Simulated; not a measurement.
# RbVF3, perovskite type: a single point and what it writes

The system is RbVF3, perovskite type, a known structure type filled with other elements, at an estimated volume. Wanted, at the geometry given: its forces and stress, its levels, and how its atoms share the electrons.

Method: DFT, r2SCAN, collinear spin, plane waves, PAW.

## (1) The system as given

Symmetry: Pm-3m, No. 221, cubic system. Conventional cell: a = 4.194 Å, b = 4.194 Å, c = 4.194 Å, α = 90.00°, β = 90.00°, γ = 90.00°. V (site symmetry m-3m) has 6 F at 2.10 Å as nearest neighbours. F (site symmetry 4/mmm) is surrounded by 2 V at 2.10 Å and 4 Rb at 2.97 Å. Rb (site symmetry m-3m) has 12 F at 2.97 Å as nearest neighbours.

Structure file:

```
CELL_PARAMETERS angstrom
4.19439 0.00000 0.00000
0.00000 4.19439 0.00000
0.00000 0.00000 4.19439
ATOMIC_POSITIONS crystal
V 0.00000 0.00000 0.00000
F 0.50000 0.00000 0.00000
F 0.00000 0.50000 0.00000
F 0.00000 0.00000 0.50000
Rb 0.50000 0.50000 0.50000
```

Its first density is an earlier solution for the same cell, read from a checkpoint. In it: V1 up. Earlier runs from 7 starts met 2 states, and this was the lowest.

## (2) The calculation

The input, input.yaml:

```yaml
crystal:
  lattice:
    - [4.19438614, 0.0, 0.0]
    - [0.0, 4.19438614, 0.0]
    - [0.0, 0.0, 4.19438614]
  atoms:
    - { symbol: V, position: [0.0, 0.0, 0.0], spin: 3.0 }
    - { symbol: F, position: [0.5, 0.0, 0.0] }
    - { symbol: F, position: [0.0, 0.5, 0.0] }
    - { symbol: F, position: [0.0, 0.0, 0.5] }
    - { symbol: Rb, position: [0.5, 0.5, 0.5] }
kpoints:
  mp_grid: { grid: [6, 6, 6], shift: [0, 0, 0] }
  band_path:
    path:
      - [0.0, 0.0, 0.0]
      - [0.0, 0.5, 0.0]
      - [0.5, 0.5, 0.0]
      - [0.0, 0.0, 0.0]
      - [0.5, 0.5, 0.5]
      - [0.0, 0.5, 0.0]
      - [0.5, 0.5, 0.5]
      - [0.5, 0.5, 0.0]
    npoints: 20
magnetization:
  spin_polarized: true
scf:
  occupations: { method: fermi_dirac }
  lower_state_search: "off"
  max_iter: 200
hamiltonian:
  pseudopotentials: { kind: paw }
  xc: r2scan
basis:
  ecutwfc: 500
  fft_grid_basis: typed
output:
  forces: true
  stress: true
  eigenvalues: true
  bader: true
  populations: true
  elf: true
  write_potential: true
  volumetric_format: npy
  dos:
    e_range: [-12, 8]
    de: 0.05
    projected: { site_lists: { F: [F], Rb: [Rb], V: [V] } }
checkpoint:
  read: saved_state
```

On the command line:

```bash
dft run input.yaml --threads 1 --pin off --max-ram 2560MiB --backend cpu --events-out ev --progress --plain --runs-dir out
```

Standard output, cut to the lines that bear on the results:

```text
Warning: RAYON_NUM_THREADS=1 ignored (pool sized by the plan → 1); use --threads N
[...]
Pseudopotentials: kind: paw
Pseudopotential: V, paw, valence charge 13, recommended cutoff 500 eV (meta_gga), V.paw
Pseudopotential: F, paw, valence charge 7, recommended cutoff 500 eV (meta_gga), F.paw
Pseudopotential: Rb, paw, valence charge 9, recommended cutoff 500 eV (meta_gga), Rb.paw
Functional definition: r2SCAN
[...]
Crystal: 5 atoms, lattice volume = 73.791 Å³
Basis set: ecut = 500 eV, 1863 PW (Γ), exchange–correlation on 128×128×128 points (64 copies of the dense FFT grid, shifted against one another)
Bands: 28, of which v1, the nominal top of the filled ones, is band 22 counted from 1 (21 counted from 0)
Symmetry: 48 space group operations
Space group: Pm-3m (ITA 221), of the structure as read, at distance tolerance 4.2e-5 Å
Magnetic group: BNS 221.92 (UNI 1594), of the structure as read, at distance tolerance 4.2e-5 Å
k-points: 20 of 216
[...]
Starting moments: Σ|m| = 3 μB on 1 of 5 sites; this step starts from the density that it was given
[...]
SCF iter   1: F=-8631.055530 eV  HF=-8630.790778 eV  |F-HF|=2.65e-1  |Δ(HF+E_count)|=         —  Δρ=9.67e-3 (↑9.67e-3 ↓4.02e-3)  dr2=6.87e-3  dr2_τ=1.25e-2  dr2_m=1.33e-2  M=3.000 μB ∫|m|=3.045 μB  β_m=1.00  ethr=1.57e-5  ⟨swp⟩=2.1  Hψ=7099  notcnv=0
[...]
Free energy (F): -8631.070185 eV
[...]
E sigma→0 (E₀):  -8631.070178 eV
Entropy (-TS):   -0.000014 eV (-0.003 meV/atom)
Fermi energy:    9.699083 eV
[...]
--- Forces (eV/Å), atoms counted from 1 ---
  atom   1  V     -0.00000000     0.00000000     0.00000000
  atom   2  F      0.00000000    -0.00000000    -0.00000000
  atom   3  F      0.00000000     0.00000000    -0.00000000
  atom   4  F      0.00000000    -0.00000000     0.00000000
  atom   5  Rb     0.00000000     0.00000000     0.00000000
[...]
--- Stress (GPa, compression-positive) ---
       -0.894293      -0.000000       0.000000
       -0.000000      -0.894293       0.000000
        0.000000       0.000000      -0.894293
  P = ⅓ Tr σ = -0.8943 GPa (-8.943 kbar)
--- Band table (eV; the first three rows and the last of 40) ---
  k-point 0 ↑: bands = ["-58.5616", "-31.4621", "-31.4621", "-31.4621", "-20.0046", "-17.9669", "-17.7247", "-17.7247", "-3.5330", "-3.5330", "-3.5330", "1.1619", "1.1619", "1.1619", "2.2243", "2.2243", "2.2243", "2.5455", "2.5455", "2.5455", "7.5914", "7.5914", "7.5914", "10.6924", [...]
--- Löwdin populations: 5 sites ---
  site symbol       q [e]    m [muB]
     0      V     11.7953     2.9139
     1      F      7.6437     0.0232
     2      F      7.6437     0.0232
     3      F      7.6437     0.0232
     4     Rb      8.1401     0.0037
  spilling = 0.003103 (of n_electrons = 43.000000)
--- Bader charges: 5 sites ---
  site symbol  charge [e]  shift [e]    m [muB]
     0      V      1.6061     0.0023     2.7461
     1      F     -0.8347     0.0008     0.0815
     2      F     -0.8347     0.0008     0.0815
     3      F     -0.8347     0.0008     0.0815
     4     Rb      0.8981     0.0000     0.0094
  estimated error of the sums over rays = 4.9e-4 e
```

Run time: 58 s. Hardware: 1 thread of an x86-64 CPU, shared host; peak memory 0.74 GiB.

## (3) How far from equilibrium

All forces vanish by the symmetry of the sites.

Diagonalising the stress gives -0.89, -0.89, -0.89 GPa, so P = -0.89 GPa (positive in compression).

## (4) The band path (bands.tsv)

bands.tsv at the labelled points (eV, zero at the valence-band top on the mesh):

```csv
point,band 22 up,band 23 up,band 24 up,band 25 up,band 19 down,band 20 down,band 21 down,band 22 down
Γ,-1.04,-1.04,2.06,2.06,-6.02,-6.02,2.56,3.01
X,-0.42,-0.42,2.12,2.83,-6.25,-6.25,3.19,3.38
M,-0.42,-0.01,2.36,4.03,-6.31,-5.80,3.59,3.69
Γ,-1.04,-1.04,2.06,2.06,-6.02,-6.02,2.56,3.01
R,0.00,0.00,4.04,4.04,-5.78,-5.78,4.28,4.28
X,-0.42,-0.42,2.12,2.83,-6.25,-6.25,3.19,3.38
R,0.00,0.00,4.04,4.04,-5.78,-5.78,4.28,4.28
M,-0.42,-0.01,2.36,4.03,-6.31,-5.80,3.59,3.69
```

The same bands between the corners:

```
distance (1/Å)  band 22 up  band 23 up  band 24 up  band 25 up
          0.00       -1.04       -1.04        2.06        2.06
          0.22       -0.91       -0.91        2.07        2.23
          0.45       -0.63       -0.63        2.10        2.58
          0.67       -0.43       -0.43        2.12        2.82
          0.90       -0.42       -0.38        2.19        2.92
          1.12       -0.42       -0.22        2.33        3.39
          1.35       -0.42       -0.05        2.36        3.92
          1.60       -0.43       -0.03        2.36        3.98
          1.92       -0.62       -0.33        2.32        3.29
          2.24       -0.90       -0.79        2.17        2.44
          2.56       -1.04       -1.04        2.06        2.06
          2.95       -0.79       -0.79        2.45        2.45
          3.34       -0.32       -0.32        3.28        3.28
          3.72       -0.02       -0.02        3.97        3.97
          4.07       -0.05       -0.04        3.79        3.94
          4.38       -0.23       -0.21        2.98        3.51
          4.70       -0.38       -0.38        2.28        2.98
          5.02       -0.41       -0.41        2.16        2.87
          5.34       -0.29       -0.27        2.71        3.32
          5.66       -0.10       -0.09        3.54        3.83
          5.97        0.00        0.00        4.04        4.04
          6.20       -0.09        0.00        3.66        4.04
          6.42       -0.28       -0.01        2.92        4.04
          6.65       -0.41       -0.01        2.40        4.03
```

## (5) Density of states

States per cell by energy window, from dos.tsv and pdos.tsv (tetrahedra; eV from the Fermi level):

```csv
from,to,total,up,down,F p,V d
-10.0,-9.0,1.59,0.86,0.74,1.40,0.05
-9.0,-8.0,6.47,3.47,3.01,5.85,0.41
-8.0,-7.0,9.41,4.60,4.79,9.00,0.17
-7.0,-6.0,0.53,0.07,0.46,0.53,0.00
-6.0,-5.0,0.00,0.00,0.00,0.00,0.00
-5.0,-4.0,0.00,0.00,0.00,0.00,0.00
-4.0,-3.0,0.00,0.00,0.00,0.00,0.00
-3.0,-2.0,0.03,0.03,0.00,0.00,0.03
-2.0,-1.0,2.97,2.97,0.00,0.20,2.75
-1.0,0.0,0.00,0.00,0.00,0.00,0.00
0.0,1.0,0.00,0.00,0.00,0.00,0.00
1.0,2.0,1.25,1.24,0.01,0.05,1.05
2.0,3.0,4.76,0.95,3.81,0.24,4.07
```

On the mesh the valence top lies at -1.07 eV and the conduction bottom at 0.99 eV on this scale.

## (6) Populations, charges, moments

Gathered by element (positive charge: electrons given up):

```csv
element,atoms,Bader charge (e),Bader volume (Å³),Löwdin charge (e),"Bader moment, size (μB)"
V,1,+1.61,10.2,+1.21,2.75
F,3,-0.83,13.7,-0.64,0.08
Rb,1,+0.90,22.5,+0.86,0.01
```

The Löwdin projection spills 0.3 % of the electrons and depends on the orbitals chosen; where it disagrees with Bader's partition, neither is an observable.

The main site moments: V1 up.

## (7) Fields in real space

Maps in the plane spanned by b and c at height 0.000 along a (axes of the input's cell), one cell: b runs left to right (13 points from zero), c bottom to top (13 points), 90° apart. These are the smooth PAW fields, not the true ones near the nuclei.

Valence density. Values in e/Å³, 13 rows by 13 columns:
```
10.90  7.26  1.69  0.31  0.55  2.31  7.12  7.12  2.31  0.55  0.31  1.69  7.26
 2.29  1.69  0.54  0.18  0.25  0.67  1.41  1.41  0.67  0.25  0.18  0.54  1.69
 0.35  0.31  0.18  0.10  0.10  0.17  0.26  0.26  0.17  0.10  0.10  0.18  0.31
 0.75  0.55  0.25  0.10  0.05  0.05  0.06  0.06  0.05  0.05  0.10  0.25  0.55
 3.94  2.31  0.67  0.17  0.05  0.03  0.02  0.02  0.03  0.05  0.17  0.67  2.31
12.10  7.12  1.41  0.26  0.06  0.02  0.02  0.02  0.02  0.06  0.26  1.41  7.12
12.10  7.12  1.41  0.26  0.06  0.02  0.02  0.02  0.02  0.06  0.26  1.41  7.12
 3.94  2.31  0.67  0.17  0.05  0.03  0.02  0.02  0.03  0.05  0.17  0.67  2.31
 0.75  0.55  0.25  0.10  0.05  0.05  0.06  0.06  0.05  0.05  0.10  0.25  0.55
 0.35  0.31  0.18  0.10  0.10  0.17  0.26  0.26  0.17  0.10  0.10  0.18  0.31
 2.29  1.69  0.54  0.18  0.25  0.67  1.41  1.41  0.67  0.25  0.18  0.54  1.69
10.90  7.26  1.69  0.31  0.55  2.31  7.12  7.12  2.31  0.55  0.31  1.69  7.26
17.00 10.90  2.29  0.35  0.75  3.94 12.10 12.10  3.94  0.75  0.35  2.29 10.90
```

Spin density. Values in e/Å³, 13 rows by 13 columns:
```
 1.95  1.52  0.34  0.05  0.01 -0.01  0.06  0.06 -0.01  0.01  0.05  0.34  1.52
-0.01  0.34  0.24  0.07  0.01  0.00  0.01  0.01  0.00  0.01  0.07  0.24  0.34
-0.01  0.05  0.07  0.03  0.01  0.00  0.00  0.00  0.00  0.01  0.03  0.07  0.05
 0.00  0.01  0.01  0.01  0.00  0.00  0.00  0.00  0.00  0.00  0.01  0.01  0.01
-0.03 -0.01  0.00  0.00  0.00  0.00  0.00  0.00  0.00  0.00  0.00  0.00 -0.01
-0.01  0.06  0.01  0.00  0.00  0.00  0.00  0.00  0.00  0.00  0.00  0.01  0.06
-0.01  0.06  0.01  0.00  0.00  0.00  0.00  0.00  0.00  0.00  0.00  0.01  0.06
-0.03 -0.01  0.00  0.00  0.00  0.00  0.00  0.00  0.00  0.00  0.00  0.00 -0.01
 0.00  0.01  0.01  0.01  0.00  0.00  0.00  0.00  0.00  0.00  0.01  0.01  0.01
-0.01  0.05  0.07  0.03  0.01  0.00  0.00  0.00  0.00  0.01  0.03  0.07  0.05
-0.01  0.34  0.24  0.07  0.01  0.00  0.01  0.01  0.00  0.01  0.07  0.24  0.34
 1.95  1.52  0.34  0.05  0.01 -0.01  0.06  0.06 -0.01  0.01  0.05  0.34  1.52
 3.71  1.95 -0.01 -0.01  0.00 -0.03 -0.01 -0.01 -0.03  0.00 -0.01 -0.01  1.95
```

Atoms within 0.2 Å of the plane, in fractions of b and c: V at (0.00, 0.00), F at (0.50, 0.00), F at (0.00, 0.50).

At the density minimum on each short contact:

```csv
contact,length (Å),minimum at (fraction),density (e/Å³),ELF
V1–F2,2.097,deep in a PAW sphere,–,–
Rb5–F2,2.966,0.53,0.078,0.02
```

```
fraction  V1–F2  Rb5–F2
     0.2   7.83    2.01
     0.3   2.56   0.936
     0.4  0.584   0.265
     0.5  0.343  0.0869
     0.6  0.652   0.112
     0.7    1.8   0.422
     0.8   5.38    2.14
```

(Smooth valence density in e/Å³ at fractions of each contact.)

## (8) What came out

| quantity | value |
| --- | --- |
| largest force | 0.000 eV/Å |
| pressure | -0.9 GPa |
| formation energy (elements from separate runs) | -3.09 eV/atom |
| gap (mesh and path) | 2.06 eV, indirect |
| least direct gap | 2.38 eV |
| gap on the mesh, spin up / down | 2.06 / 8.35 eV |
| Bader charges | V +1.61, F -0.83, Rb +0.90 e |
| net moment | 3.00 μB per cell |
| largest moment | 2.75 μB on V (Bader basin) |

What this shows: It is gapped: 2.06 eV, with the least direct gap at 2.38 eV; within 0.7 eV of the edges the states project mainly on V d (92 %) below and V d (87 %) above. Gaps from semilocal functionals tend to lie below the measured ones. Set against separate runs on the elements (V bcc, F2 molecule, Rb bcc), it forms at -3.09 eV per atom, so it holds against falling apart into elements. At -0.9 GPa the cell is stretched and would shrink. At the density minimum between Rb and F (2.97 Å) the ELF is 0.02 and the density 0.08 e/Å³, a closed-shell (ionic or weak) contact.
